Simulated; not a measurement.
# SnAs: atomic chains

Computed with an electronic-structure code (DFT PBEsol, scalar-relativistic, plane waves, PAW, unless a step's input says otherwise).

### 1 The starting structure

The structure is cubic, space group Fm-3m (No. 225). Conventional cell: a = 5.713 Å, b = 5.713 Å, c = 5.713 Å, α = 90.00°, β = 90.00°, γ = 90.00°. Sn (site symmetry m-3m) has 6 As at 2.86 Å as nearest neighbours. Around As (site symmetry m-3m) lie 6 Sn at 2.86 Å.

Coordinates:

```
Sn As
1.0
     0.00000    2.85649    2.85649
     2.85649    0.00000    2.85649
     2.85649    2.85649    0.00000
Sn As
1 1
Direct
  0.00000 0.00000 0.00000
  0.50000 0.50000 0.50000
```

This cell was relaxed beforehand with the same method: volume 23.31 Å³/atom, gap on the mesh none (metal).

### 2 Next: the linear chain

A free-standing chain of the crystal's atoms, periodic along c. Atoms and period relax; energies count from the bulk, -5381.4938 eV an atom.

The cell holds 1 Sn, 1 As: a = 9.000 Å, b = 9.300 Å, c = 5.142 Å, α = 90.00°, β = 90.00°, γ = 90.00°.

### 3 The relaxation run

Pressure and volume refer to the whole cell with its vacuum; only the period along c may change.

Input file input.yaml:

```yaml
crystal:
  lattice:
    - [9.0, 0.0, 0.0]
    - [0.0, 9.3, 0.0]
    - [0.0, 0.0, 5.1416783562]
  atoms:
    - { symbol: Sn, position: [0.5, 0.5, 0.0], spin: 0.5 }
    - { symbol: As, position: [0.5, 0.5, 0.5], spin: 0.5 }
basis:
  ecutwfc: 420
kpoints:
  mp_grid: { grid: [1, 1, 13] }
hamiltonian:
  xc: pbesol
scf:
  occupations: { method: gaussian, width: 0.05 }
output:
  forces: true
  stress: true
  eigenvalues: true
  populations: true
  write_density: true
  write_potential: true
  elf: true
  volumetric_format: npy
magnetization:
  spin_polarized: true
relax:
  adjacent_minimum: "off"
  f_tol: 0.01
  max_steps: 45
  cell: { fix: [a, b, alpha, beta, gamma], stress_tol: 0.03 }
```

Command:

```
dft run input.yaml --threads 2 --pin off --max-ram 5120MiB --backend cpu --events-out ev --progress --plain --runs-dir out
```

What time and memory should one allow on 2 threads of Arm Neoverse V2, shared host?

About 27 s, with a peak of 0.66 GiB.
